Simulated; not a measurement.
# ZrHCSe2: the cost of one run

Method: DFT PBE+D3(BJ), scalar-relativistic, plane waves, PAW.

3 further runs of the same task are left out: 1 that didn't finish, 2 set aside as unsound or not needed.

### Step 1. Starting point

Symmetry: P3m1, No. 156, trigonal system. Conventional cell: a = 3.664 Å, b = 3.664 Å, c = 19.986 Å, α = 90.00°, β = 90.00°, γ = 120.00°. Zr (site symmetry 3m) has 1 C at 2.17 Å and 6 Se at 2.71 Å as nearest neighbours. Se (site symmetry 3m) has 3 C at 2.17 Å and 3 H at 2.63 Å and 3 Zr at 2.71 Å as nearest neighbours. Se (site symmetry 3m) has 3 Zr at 2.71 Å as nearest neighbours. C (site symmetry 3m) has 1 H at 1.09 Å as nearest neighbours. Around H (site symmetry 3m) lie 1 C at 1.09 Å.

Structure file:

```cif
data_structure
_symmetry_space_group_name_H-M 'P 1'
_symmetry_Int_Tables_number 1
_cell_length_a 3.6643
_cell_length_b 3.6643
_cell_length_c 19.9859
_cell_angle_alpha 90.000
_cell_angle_beta 90.000
_cell_angle_gamma 120.000
_cell_volume 232.40
loop_
_atom_site_label
_atom_site_type_symbol
_atom_site_fract_x
_atom_site_fract_y
_atom_site_fract_z
_atom_site_occupancy
Zr1 Zr 0.00000 0.00000 0.28485 1
Se1 Se 0.33333 0.66667 0.36956 1
Se2 Se 0.33333 0.66667 0.20014 1
C1 C 0.00000 0.00000 0.39348 1
H1 H 0.00000 0.00000 0.44810 1
```


### Step 2. Plan of the scan

Atoms count from 1 in the order of the input.

CH is moved over the surface cell; relaxed at each place: the height of the adsorbate's atoms; substrate rigid; the origin of the map has the adsorbate above Se2.

The axes are (1) position of C4 along the first surface vector, from above Se2: 6 values from 0.000 to 0.833, periodic; (2) position of C4 along the second surface vector, from above Se2: 6 values from 0.000 to 0.833, periodic.

Relaxed at each point: the height of the adsorbate's atoms; substrate rigid. Points are written as (first, second).

The two vectors of the plane (Å): (3.664, 0.000, 0.000); (-1.832, 3.173, 0.000).

### Step 3. Grid point (0/6, 0/6) of the map's two axes

Input file input.yaml:

```yaml
crystal:
  lattice:
    - [3.6643111555, 0.0, 0.0]
    - [-1.8321555777, 3.1733865481, 0.0]
    - [0.0, 0.0, 19.9858893648]
  atoms:
    - { symbol: Zr, position: [0.0, 0.0, 0.2848482036] }
    - { symbol: Se, position: [0.3333333333, 0.6666666667, 0.3695552012] }
    - { symbol: Se, position: [0.3333333333, 0.6666666667, 0.200141206] }
    - { symbol: C, position: [0.3333333333, 0.6666666667, 0.4676243921], spin: 1.0 }
    - { symbol: H, position: [0.3333333333, 0.6666666667, 0.5226632237] }
basis:
  ecutwfc: 420
kpoints:
  mp_grid: { grid: [9, 9, 1] }
hamiltonian:
  xc: pbe
  pseudopotentials: { kind: paw, paw: { folder: soft_1 } }
  dispersion: d3bj
scf:
  occupations: { method: gaussian, width: 0.05 }
output:
  forces: true
  eigenvalues: true
  populations: true
magnetization:
  spin_polarized: true
relax:
  adjacent_minimum: "off"
  f_tol: 0.025
  max_steps: 16
  constraints: [{ sites: [0, 1, 2] }, { sites: [3, 4], fix: xy }]
efield:
  axis: 3
  dipole_correction: true
  ramp_width: 0.04
```

On the command line:

```console
$ dft run input.yaml --threads 1 --pin off --max-ram 3072MiB --backend cpu --events-out ev --progress --plain --runs-dir out
```

What time and memory should one allow on 1 thread of Arm Neoverse V1, shared host?

About 2.2 min, with a peak of 0.51 GiB.
